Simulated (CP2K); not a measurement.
# SnH2SCl (SMILES [SH][SnH][Cl]), step by step, part 2 of 2

CP2K 2026.2. The steps go on from the part before.

### Step 3. Vibrational wavenumbers at AM1 (run 2)

The input, molecule.xyz:

```xyz
5

S      8.343950     8.904725     8.759778
Sn    10.432440     9.752478     9.565863
Cl    11.817979     8.096147    10.323794
H      8.095175     9.798413     7.808124
H     11.275331    10.641911     8.491622
```

The input, calc.inp:

```
&GLOBAL
 PROJECT_NAME calc
 RUN_TYPE VIBRATIONAL_ANALYSIS
 PRINT_LEVEL LOW
&END GLOBAL
&VIBRATIONAL_ANALYSIS
 DX 0.005
 INTENSITIES T
 NPROC_REP 1
 &PRINT
  &PROGRAM_RUN_INFO ON
  &END PROGRAM_RUN_INFO
 &END PRINT
&END VIBRATIONAL_ANALYSIS
&FORCE_EVAL
 METHOD Quickstep
 &DFT
  MULTIPLICITY 2
  UKS T
  &QS
   METHOD AM1
   EPS_DEFAULT 1.0E-10
   &SE
    &COULOMB
     CUTOFF [angstrom] 50
     RC_RANGE [angstrom] 0
    &END COULOMB
    &EXCHANGE
     CUTOFF [angstrom] 50
     RC_RANGE [angstrom] 0
    &END EXCHANGE
   &END SE
  &END QS
  &POISSON
   PERIODIC NONE
   POISSON_SOLVER ANALYTIC
  &END POISSON
  &SCF
   SCF_GUESS ATOMIC
   EPS_SCF 1.0E-08
   MAX_SCF 100
   ADDED_MOS 2
   &DIAGONALIZATION
    ALGORITHM STANDARD
   &END DIAGONALIZATION
   &MIXING
    METHOD DIRECT_P_MIXING
    ALPHA 0.4
   &END MIXING
  &END SCF
  &PRINT
   &MOMENTS
    PERIODIC F
    REFERENCE COM
    MAX_MOMENT 1
   &END MOMENTS
   &MULLIKEN OFF
   &END MULLIKEN
   &HIRSHFELD OFF
   &END HIRSHFELD
  &END PRINT
 &END DFT
 &SUBSYS
  &CELL
   ABC 19.7 18.5 18.5
   PERIODIC NONE
  &END CELL
  &TOPOLOGY
   COORD_FILE_NAME molecule.xyz
   COORD_FILE_FORMAT XYZ
   &CENTER_COORDINATES
   &END CENTER_COORDINATES
  &END TOPOLOGY
 &END SUBSYS
&END FORCE_EVAL
```

The run is started by

```console
$ OMP_NUM_THREADS=1 cp2k.psmp calc.inp > calc.out
```

Output:

```text
CP2K| version string:                                       CP2K version 2026.2
 CP2K| Input file name                                                  calc.inp

 GLOBAL| Basis set file name                                           BASIS_SET
 GLOBAL| Potential file name                                           POTENTIAL
 GLOBAL| Coordinate file name                                       molecule.xyz
 GLOBAL| Method name                                                        CP2K
 GLOBAL| Project name                                                       calc
 GLOBAL| Run type                                           VIBRATIONAL_ANALYSIS
 GLOBAL| FFT library                                                       FFTW3
 GLOBAL| Diagonalization library                                       ScaLAPACK
 GLOBAL| Global print level                                                  LOW
 GLOBAL| Total number of message passing processes                             1
 GLOBAL| Number of threads for this process                                    1
 GLOBAL| CPU model name                                                  UNKNOWN

 GENERATE|  Preliminary Number of Bonds generated:                             0
 GENERATE|  Achieved consistency in connectivity generation.

                                   2008 - 2015

 SEMIEMPIRICAL|                             Coulomb Integral cutoff/taper values
 SEMIEMPIRICAL| Cutoff [a.u.]                                             94.486
 SEMIEMPIRICAL| Taper  [a.u.]                                             94.486
 SEMIEMPIRICAL| Range  [a.u.]                                              0.000

 SEMIEMPIRICAL|                            Exchange Integral cutoff/taper values
 SEMIEMPIRICAL| Cutoff [a.u.]                                             94.486
 SEMIEMPIRICAL| Taper  [a.u.]                                             94.486
 SEMIEMPIRICAL| Range  [a.u.]                                              0.000

 TOTAL NUMBERS AND MAXIMUM NUMBERS

  Total number of            - Atomic kinds:                                   4
                             - Atoms:                                          5
                             - Shell sets:                                     8
                             - Shells:                                         8
                             - Primitive Cartesian functions:                 48
                             - Cartesian basis functions:                     14
                             - Spherical basis functions:                     14

  Maximum angular momentum of the orbital basis functions:                     1

 SCF PARAMETERS         Density guess:                                    ATOMIC
                        --------------------------------------------------------
                        max_scf:                                             100
                        max_scf_history:                                       0
                        max_diis:                                              4
                        --------------------------------------------------------
                        eps_scf:                                        1.00E-08
                        eps_scf_history:                                0.00E+00
                        eps_diis:                                       1.00E-01
                        eps_eigval:                                     1.00E-05
                        --------------------------------------------------------
                        level_shift [a.u.]:                             0.000000
                        added MOs                                         2    2
                        --------------------------------------------------------
                        Mixing method:                           DIRECT_P_MIXING
                        --------------------------------------------------------
                        No outer SCF

 *******************************************************************************
 *******************************************************************************
 **                                                                           **
 **  #  #   #    #                  #     #                      ##           **
 **  #  #        ###   # ##   ###  ####         ##   # #    ###   #           **
 **  #  #   #    #  #  ##    #  #   #     #    #  #  ## #  #  #   #           **
 **   ##    #    #  #  #     # ##   #     #    #  #  #  #  # ##   #           **
 **   ##    #    ###   #      # #    ##   #     ##   #  #   # #  ###          **
 **                                                                           **
 **   ##               ##                 #                                   **
 **  #  #  # #    ###   #    #  #   ###         ###                           **
 **  #  #  ## #  #  #   #    #  #  ##     #    ##                             **
 **                           ##                                              **
 **                                       2008 - 2015                         **
 *******************************************************************************
 *******************************************************************************

  (   0 :    0,   0)

[... 2 lines left out ...]
 VIB|                                     Total energy:         -24.985174490145
[... 9 lines left out ...]
 VIB|                                     Total energy:         -24.985174598088
[... 9 lines left out ...]
 VIB|                                     Total energy:         -24.985174658264
[... 9 lines left out ...]
 VIB|                                     Total energy:         -24.985173322394
[... 9 lines left out ...]
 VIB|                                     Total energy:         -24.985174000676
[... 9 lines left out ...]
 VIB|                                     Total energy:         -24.985174717615
[... 9 lines left out ...]
 VIB|                                     Total energy:         -24.985175122249
[... 9 lines left out ...]
 VIB|                                     Total energy:         -24.985174876761
[... 9 lines left out ...]
 VIB|                                     Total energy:         -24.985175547896
[... 9 lines left out ...]
 VIB|                                     Total energy:         -24.985175586621
[... 9 lines left out ...]
 VIB|                                     Total energy:         -24.985174943736
[... 9 lines left out ...]
 VIB|                                     Total energy:         -24.985174794574
[... 9 lines left out ...]
 VIB|                                     Total energy:         -24.985175463652
[... 9 lines left out ...]
 VIB|                                     Total energy:         -24.985175391403
[... 9 lines left out ...]
 VIB|                                     Total energy:         -24.985174977738
[... 9 lines left out ...]
 VIB|                                     Total energy:         -24.985174364801
[... 9 lines left out ...]
 VIB|                                     Total energy:         -24.985174586661
[... 9 lines left out ...]
 VIB|                                     Total energy:         -24.985174593740
[... 9 lines left out ...]
 VIB|                                     Total energy:         -24.985173689613
[... 9 lines left out ...]
 VIB|                                     Total energy:         -24.985174310083
[... 9 lines left out ...]
 VIB|                                     Total energy:         -24.985174446112
[... 9 lines left out ...]
 VIB|                                     Total energy:         -24.985175104417
[... 9 lines left out ...]
 VIB|                                     Total energy:         -24.985174815792
[... 9 lines left out ...]
 VIB|                                     Total energy:         -24.985175574781
[... 9 lines left out ...]
 VIB|                                     Total energy:         -24.985175618574
[... 9 lines left out ...]
 VIB|                                     Total energy:         -24.985174887552
[... 9 lines left out ...]
 VIB|                                     Total energy:         -24.985174832420
[... 9 lines left out ...]
 VIB|                                     Total energy:         -24.985175207264
[... 9 lines left out ...]
 VIB|                                     Total energy:         -24.985175210578
[... 9 lines left out ...]
 VIB|                                     Total energy:         -24.985175249711
[... 10 lines left out ...]
 VIB|                                     Total energy:         -24.985175810681
[... 20 lines left out ...]
[... 11 lines of this table left out ...]
    15 H   -5.801716E-02 -9.043652E-04  1.490540E-03 -1.511980E-04  1.387020E-03

                  11            12            13            14            15
     1 S    1.422912E-02 -1.909929E-02 -3.213966E-03 -3.268382E-03 -4.796218E-03
     2 S   -7.445052E-02  7.205906E-02 -2.635219E-03 -5.454378E-04 -3.230152E-03
     3 S    7.414296E-02 -7.760446E-02  8.728565E-04  1.835358E-03  2.642588E-03
[... 11 lines of this table left out ...]
    15 H    7.462604E-04 -2.297839E-04 -3.823794E-02 -4.205758E-02  5.575683E-02

 VIB| Hessian in cartesian coordinates (mass weighted)

                   1             2             3             4             5
     1 S    1.893153E+00  4.677199E-01  8.394516E-01 -8.160686E-01 -3.406951E-01
     2 S    4.677316E-01  1.667459E+00 -1.105176E+00 -3.338100E-01 -1.998501E-01
     3 S    8.394439E-01 -1.105171E+00  1.621439E+00 -2.804630E-01 -1.020787E-01
[... 11 lines of this table left out ...]
    15 H   -4.628305E-01 -3.117143E-01  2.549789E-01  2.134011E+00  2.159027E+00

                   6             7             8             9            10
     1 S   -2.065502E-01 -4.111105E-02  2.730340E-04 -3.158115E-02 -1.267586E+00
     2 S   -4.998426E-02  4.832304E-02  1.151603E-04  2.265099E-02  9.522026E-01
     3 S   -1.685888E-01 -4.752354E-02  1.632028E-03 -1.386486E-02 -1.493366E+00
[... 11 lines of this table left out ...]
    15 H   -2.909614E+00 -8.299270E-02  1.367854E-01 -1.387529E-02  7.548976E-01

                  11            12            13            14            15
     1 S    1.373046E+00 -1.842995E+00 -3.101332E-01 -3.153840E-01 -4.628134E-01
     2 S   -7.184139E+00  6.953373E+00 -2.542867E-01 -5.263228E-02 -3.116950E-01
     3 S    7.154460E+00 -7.488479E+00  8.422670E-02  1.771037E-01  2.549978E-01
[... 11 lines of this table left out ...]
    15 H    4.061586E-01 -1.250618E-01 -2.081132E+01 -2.289019E+01  3.034613E+01

 VIB| Cartesian Low frequencies ---
 VIB| -2.0354826E-04 -5.2434577E-05 -1.8946915E-05 -5.6952635E-06  7.1927209E-06
 VIB|  1.2339052E-05  1.3286164E-01  7.7412709E-01  2.3590237E+00  2.8108641E+00
 VIB|  3.1612006E+00  5.1454256E+00  8.1298436E+00  6.5901604E+01  8.5730141E+01

 VIB| Eigenvectors before removal of rotations and translations

                   1             2             3             4             5
     1 S    2.064995E-01  2.087552E-01 -1.575909E-01  6.059308E-02 -3.122188E-01
     2 S   -9.519248E-02  2.791666E-01 -4.099309E-01  2.513083E-01  2.034580E-01
     3 S   -4.420823E-01 -6.786629E-01  4.460313E-02  4.074679E-01  7.411102E-02
[... 11 lines of this table left out ...]
    15 H    1.559048E-01  5.738435E-02  2.479450E-02  7.045192E-02  1.511051E-02

                   6             7             8             9            10
     1 S    2.910931E-01 -2.890780E-01  4.916126E-02  5.855719E-01 -1.099137E-01
     2 S   -4.991778E-01  5.124603E-01 -7.018894E-02  2.459103E-01 -1.362811E-02
     3 S   -1.109302E-01 -1.599580E-01 -7.193745E-02  3.107037E-01  1.750349E-02
[... 11 lines of this table left out ...]
    15 H    5.417908E-03  1.028118E-02  1.386887E-01  3.986543E-01  3.271368E-01

                  11            12            13            14            15
     1 S    4.834904E-01  1.221527E-02 -1.652404E-01  4.867803E-04 -2.969552E-02
     2 S    1.516864E-01  2.230673E-02 -1.596644E-01  4.456965E-04  1.184596E-01
     3 S    1.098835E-01  1.120721E-02  5.409942E-02  3.749021E-04 -1.242208E-01
[... 11 lines of this table left out ...]
    15 H   -4.397521E-01 -1.541153E-01  1.698504E-01 -6.597490E-01 -5.434049E-03

 VIB| Frequencies after removal of the rotations and translations

 VIB| Internal  Low frequencies ---
 VIB|  1.3286162E-01  7.7412677E-01  2.3590234E+00  2.8108640E+00  3.1612004E+00
 VIB|  5.1454255E+00  8.1298435E+00  6.5901604E+01  8.5730141E+01
 VIB| No Raman intensities available. Check input

 VIB|                        NORMAL MODES - CARTESIAN DISPLACEMENTS
 VIB|
 VIB|                         1                    2                    3
 VIB|Frequency (cm^-1)  7.9998915511E+01    1.9310360076E+02    3.3709355913E+02
 VIB|IR int (KM/Mole)   6.0170348403E+00    2.8047829299E+01    3.8593543104E+01
 VIB|Red.Masses (a.u.)  2.5309735279E+01    1.0490808910E+00    3.1548511858E+00
 VIB|Frc consts (a.u.)  6.1298132965E-03    1.4804071208E-03    1.3566606619E-02
  ATOM  EL               X     Y     Z       X     Y     Z       X     Y     Z
     1  S              -0.26  0.46 -0.14    0.01 -0.01 -0.01   -0.18 -0.08 -0.10
     2  Sn             -0.06 -0.21 -0.01    0.00 -0.00 -0.01    0.04  0.04  0.03
     3  Cl              0.42  0.28  0.15   -0.00  0.00  0.02    0.05 -0.05  0.02
     4  H               0.26  0.46 -0.28   -0.44  0.57  0.66   -0.10  0.17  0.11
     5  H              -0.11 -0.09  0.05    0.05  0.13  0.14   -0.25 -0.58 -0.71

 VIB|                         4                    5                    6
 VIB|Frequency (cm^-1)  3.6796307869E+02    3.9022073471E+02    4.9784594676E+02
 VIB|IR int (KM/Mole)   4.9991174722E+01    3.7556055617E+01    4.5174087096E+01
 VIB|Red.Masses (a.u.)  3.9768128602E+00    2.1123649204E+00    1.0393805105E+00
 VIB|Frc consts (a.u.)  2.0376757976E-02    1.2172536236E-02    9.7489078485E-03
  ATOM  EL               X     Y     Z       X     Y     Z       X     Y     Z
     1  S               0.04  0.00 -0.01   -0.12 -0.04 -0.03   -0.00 -0.00 -0.00
     2  Sn              0.04 -0.05  0.03    0.05 -0.01  0.01   -0.01  0.00  0.00
     3  Cl             -0.16  0.18 -0.09   -0.05  0.06 -0.02   -0.00  0.02 -0.02
     4  H               0.16  0.26  0.19   -0.24 -0.26 -0.20   -0.10 -0.03 -0.00
     5  H              -0.40 -0.47 -0.65    0.21  0.60  0.64    0.80 -0.57  0.16

 VIB|                         7                    8                    9
 VIB|Frequency (cm^-1)  6.2578539308E+02    1.7816907345E+03    2.0321281762E+03
 VIB|IR int (KM/Mole)   1.2744621238E+01    9.6816931773E+00    1.1045105125E+02
 VIB|Red.Masses (a.u.)  1.0706119841E+00    1.0164669133E+00    1.0384668069E+00
 VIB|Frc consts (a.u.)  1.5866253497E-02    1.2210946669E-01    1.6228794442E-01
  ATOM  EL               X     Y     Z       X     Y     Z       X     Y     Z
     1  S              -0.03 -0.03  0.01    0.00  0.00  0.00   -0.01  0.02 -0.02
     2  Sn              0.00  0.00 -0.01   -0.00 -0.00  0.01   -0.00 -0.00 -0.00
     3  Cl             -0.00  0.00 -0.00    0.00 -0.00  0.00    0.00 -0.00  0.00
     4  H               0.87  0.39  0.17   -0.00  0.00 -0.01    0.19 -0.67  0.72
     5  H               0.15  0.09  0.18    0.51  0.55 -0.66    0.00  0.00 -0.01

 MEMORY| Estimated peak process memory [MiB]                                 147

 -------------------------------------------------------------------------------
 -                                                                             -
 -                                T I M I N G                                  -
 -                                                                             -
 -------------------------------------------------------------------------------
 SUBROUTINE                       CALLS  ASD         SELF TIME        TOTAL TIME
                                MAXIMUM       AVERAGE  MAXIMUM  AVERAGE  MAXIMUM
 CP2K                                 1  1.0    0.003    0.003    4.601    4.601
 vb_anal                              1  2.0    4.566    4.566    4.589    4.589
 -------------------------------------------------------------------------------

 -------------------------------------------------------------------------------
```

Wall time 5.1 s (1 thread of Arm Neoverse N1, shared host); peak memory 0.14 GiB.

### Step 4. Results

The summary covers parts 1 to 2.

```
                               quantity           value
    run 1, AM1: total energy at the end    -24.98518 Eh
              run 1, AM1: dipole moment          3.81 D
          run 1, AM1: heat of formation  -15.7 kcal/mol
 run 2, AM1: lowest harmonic wavenumber         80 cm⁻¹
run 2, AM1: highest harmonic wavenumber       2032 cm⁻¹
          run 2, AM1: zero-point energy     37.7 kJ/mol
```

**Reading.** The optimisation (run 1, AM1) took 23 steps. All 9 modes (run 2, AM1) are real, so the shape is a minimum at this level.
